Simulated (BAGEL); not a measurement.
# C2H4BN (SMILES CBC#N): B3LYP/cc-pVDZ (density fitting with qzvpp-jkfit)

Aim: the energy change on altering one bond length of C2H4BN at B3LYP/cc-pVDZ (density fitting with qzvpp-jkfit), from 2 runs. 

The results are computed with BAGEL 1.2.2.

6 further runs of the same task are left out: 3 that didn't finish, 3 set aside as unsound or not needed.

## Step 1: The structure to begin with

The species is C2H4BN (8 atoms), meant as a singlet with charge 0. As SMILES, `CBC#N`. Geometry: relaxed at PBE0-D4/def2-TZVP.

Bond lengths: C1–B2 1.547 Å, B2–C3 1.537 Å, C3–N4 1.153 Å, C1–H5 1.098 Å, C1–H6 1.089 Å, C1–H7 1.098 Å, B2–H8 1.193 Å. Angles: C1–B2–C3 119.6°, B2–C3–N4 179.9°, C1–B2–H8 124.2°, C3–B2–H8 116.2°, B2–C1–H5 109.5°, B2–C1–H6 114.6°, B2–C1–H7 109.6°, H5–C1–H6 109.2°, H5–C1–H7 104.2°, H6–C1–H7 109.2°.

## Step 2: A single-point energy at B3LYP/cc-pVDZ (density fitting with qzvpp-jkfit)

Input file input.json:

```json
{ "bagel": [

{
  "title": "molecule",
  "basis": "cc-pvdz.json",
  "df_basis": "qzvpp-jkfit",
  "angstrom": true,
  "geometry": [
    { "atom": "C", "xyz": [      -0.712200,       0.690600,      -0.242100 ] },
    { "atom": "B", "xyz": [      -0.017500,      -0.507000,       0.447700 ] },
    { "atom": "C", "xyz": [       1.412700,      -0.893300,       0.039800 ] },
    { "atom": "N", "xyz": [       2.486100,      -1.185100,      -0.264600 ] },
    { "atom": "H", "xyz": [      -0.733800,       0.527300,      -1.327200 ] },
    { "atom": "H", "xyz": [      -1.722600,       0.892900,       0.109100 ] },
    { "atom": "H", "xyz": [      -0.099700,       1.592700,      -0.116800 ] },
    { "atom": "H", "xyz": [      -0.520700,      -1.175200,       1.298500 ] }
  ]
},

{
  "title": "ks",
  "xc_func": "b3lyp"
},

{
  "title": "print",
  "file": "orbitals.molden",
  "orbitals": true
}

]}
```

The basis set cc-pVDZ is read from a file made from the Basis Set Exchange's data (not shown).

Launch:

```sh
BAGEL_NUM_THREADS=1 BAGEL input.json > input.out
```

Standard output:

```text
* using 1 threads per process

  ===============================================================
  ===============================================================

  *** Geometry ***

  { "atom" : "C", "xyz" : [     -1.345863,      1.305045,     -0.457503 ] },
  { "atom" : "B", "xyz" : [     -0.033070,     -0.958091,      0.846030 ] },
  { "atom" : "C", "xyz" : [      2.669616,     -1.688092,      0.075211 ] },
  { "atom" : "N", "xyz" : [      4.698048,     -2.239514,     -0.500022 ] },
  { "atom" : "H", "xyz" : [     -1.386681,      0.996453,     -2.508045 ] },
  { "atom" : "H", "xyz" : [     -3.255242,      1.687336,      0.206169 ] },
  { "atom" : "H", "xyz" : [     -0.188406,      3.009767,     -0.220720 ] },
  { "atom" : "H", "xyz" : [     -0.983980,     -2.220806,      2.453809 ] },

  Number of auxiliary basis functions:      374

  Since a DF basis is specified, we compute 2- and 3-index integrals:
    o Being stored without compression. Storage requirement is 0.017 GB

  Number of basis functions:       76
  Number of electrons      :       28

    * METHOD: MOLECULE                             0.11

  *** Kohn-Sham DFT ***

    * Removing 14302 points whose weight is below 1.00e-10
    * Grid points: 104946

  === Nuclear Repulsion ===
    85.4298655156

       - DIIS with orbital gradients will be used.

  === KS iteration (b3lyp / cc-pvdz.json) ===
      0       -124.54601724          0.09551423           0.22
      1       -112.10751480          0.16933272           0.20
      2       -105.64473135          0.12302934           0.21
      3       -129.49508278          0.12433673           0.21
      4       -157.51190865          0.04293322           0.20
      5       -157.95548298          0.02277882           0.21
      6       -157.22854821          0.04648710           0.21
      7       -157.81736024          0.02969532           0.20
      8       -158.17462743          0.01061184           0.21
      9       -158.20706040          0.00496834           0.21
     10       -158.21565637          0.00123281           0.21
     11       -158.21616392          0.00031961           0.21
     12       -158.21619533          0.00006552           0.21
     13       -158.21619735          0.00001231           0.21
     14       -158.21619741          0.00000263           0.21
     15       -158.21619742          0.00000133           0.21
     16       -158.21619742          0.00000053           0.20
     17       -158.21619742          0.00000011           0.21
     18       -158.21619742          0.00000015           0.20
     19       -158.21619742          0.00000001           0.21
     20       -158.21619742          0.00000000           0.21
    * SCF iteration converged.

    * Permanent dipole moment:
           (    1.103357,    -0.542943,    -0.099039) a.u.

    * METHOD: KS                                   4.81

    * METHOD: PRINT                                0.01

  ===============================================================
```

It took 5.1 s on 1 thread of Arm Neoverse V2, shared host; peak memory 0.36 GiB.

## Step 3: The distorted shape

Input file input.json:

```json
{ "bagel": [

{
  "title": "molecule",
  "basis": "cc-pvdz.json",
  "df_basis": "qzvpp-jkfit",
  "angstrom": "true",
  "geometry": [
    { "atom": "C", "xyz": [      -0.694919,       0.821246,       0.626023 ] },
    { "atom": "B", "xyz": [      -0.000219,      -0.376354,       1.315823 ] },
    { "atom": "C", "xyz": [       1.429981,      -0.762654,       0.907923 ] },
    { "atom": "N", "xyz": [       2.503381,      -1.054454,       0.603523 ] },
    { "atom": "H", "xyz": [      -0.733800,       0.527300,      -1.327200 ] },
    { "atom": "H", "xyz": [      -1.705319,       1.023546,       0.977223 ] },
    { "atom": "H", "xyz": [      -0.082419,       1.723346,       0.751323 ] },
    { "atom": "H", "xyz": [      -0.503419,      -1.044554,       2.166623 ] }
  ]
},

{ "title": "ks", "xc_func": "b3lyp" },

{ "title": "print", "file": "orbitals.molden", "orbitals": "true" }

]}
```

The basis set cc-pVDZ is read from a file made from the Basis Set Exchange's data (not shown).

Launch:

```sh
BAGEL_NUM_THREADS=1 BAGEL input.json > input.out
```

Standard output:

```text
* using 1 threads per process

  ===============================================================
  ===============================================================

  *** Geometry ***

  { "atom" : "C", "xyz" : [     -1.313207,      1.551930,      1.183012 ] },
  { "atom" : "B", "xyz" : [     -0.000414,     -0.711206,      2.486545 ] },
  { "atom" : "C", "xyz" : [      2.702272,     -1.441207,      1.715726 ] },
  { "atom" : "N", "xyz" : [      4.730704,     -1.992629,      1.140493 ] },
  { "atom" : "H", "xyz" : [     -1.386681,      0.996453,     -2.508045 ] },
  { "atom" : "H", "xyz" : [     -3.222586,      1.934222,      1.846684 ] },
  { "atom" : "H", "xyz" : [     -0.155749,      3.256652,      1.419795 ] },
  { "atom" : "H", "xyz" : [     -0.951324,     -1.973921,      4.094324 ] },

  Number of auxiliary basis functions:      374

  Since a DF basis is specified, we compute 2- and 3-index integrals:
    o Being stored without compression. Storage requirement is 0.017 GB

  Number of basis functions:       76
  Number of electrons      :       28

    * METHOD: MOLECULE                             0.11

  *** Kohn-Sham DFT ***

    * Removing 13485 points whose weight is below 1.00e-10
    * Grid points: 105763

  === Nuclear Repulsion ===
    83.4157587749

       - DIIS with orbital gradients will be used.

  === KS iteration (b3lyp / cc-pvdz.json) ===
      0       -125.01330446          0.09388041           0.22
      1       -113.97048766          0.15885879           0.21
      2       -106.83630484          0.12154444           0.21
      3       -131.55030679          0.11439222           0.21
      4       -151.49760408          0.10031783           0.21
      5       -149.20744724          0.09977568           0.21
      6       -148.76840630          0.10815897           0.21
      7       -155.50129746          0.06502011           0.21
      8       -155.34130684          0.07265141           0.21
      9       -147.78581655          0.11366290           0.21
     10       -157.95720955          0.01730512           0.21
     11       -158.03393803          0.01134052           0.21
     12       -158.07358330          0.00653556           0.21
     13       -158.09627013          0.00138200           0.20
     14       -158.09673010          0.00076605           0.20
     15       -158.09695635          0.00015922           0.21
     16       -158.09696765          0.00005776           0.21
     17       -158.09696914          0.00000595           0.21
     18       -158.09696916          0.00000343           0.21
     19       -158.09696916          0.00000181           0.21
     20       -158.09696916          0.00000026           0.21
     21       -158.09696916          0.00000028           0.21
     22       -158.09696916          0.00000004           0.21
     23       -158.09696916          0.00000001           0.21
     24       -158.09696916          0.00000000           0.21
    * SCF iteration converged.

    * Permanent dipole moment:
           (    1.124742,    -0.605669,    -0.276608) a.u.

    * METHOD: KS                                   5.67

    * METHOD: PRINT                                0.01

  ===============================================================
```

Wall time 6 s (1 thread of Arm Neoverse V2, shared host); peak memory 0.36 GiB.

## Step 4: What came out

Level: B3LYP/cc-pVDZ (density fitting with qzvpp-jkfit).

| quantity | value |
| --- | --- |
| first shape: total energy | -158.21620 Eh |
| first shape: dipole moment | 3.14 D |
| first shape: HOMO energy | -8.99 eV |
| first shape: LUMO energy | -2.71 eV |
| first shape: HOMO–LUMO gap | 6.28 eV |
| distorted shape: total energy | -158.09697 Eh |
| distorted shape: dipole moment | 3.32 D |
| distorted shape: HOMO energy | -8.57 eV |
| distorted shape: LUMO energy | -3.66 eV |
| distorted shape: HOMO–LUMO gap | 4.91 eV |
| energy change with the C1–H5 bond stretched from 1.098 to 1.976 Å | 3.244 eV |

What this shows: With the C1–H5 bond stretched from 1.098 to 1.976 Å the energy rises by 3.24 eV (75 kcal/mol). The first shape isn't relaxed at this level, so the change isn't measured from a minimum.
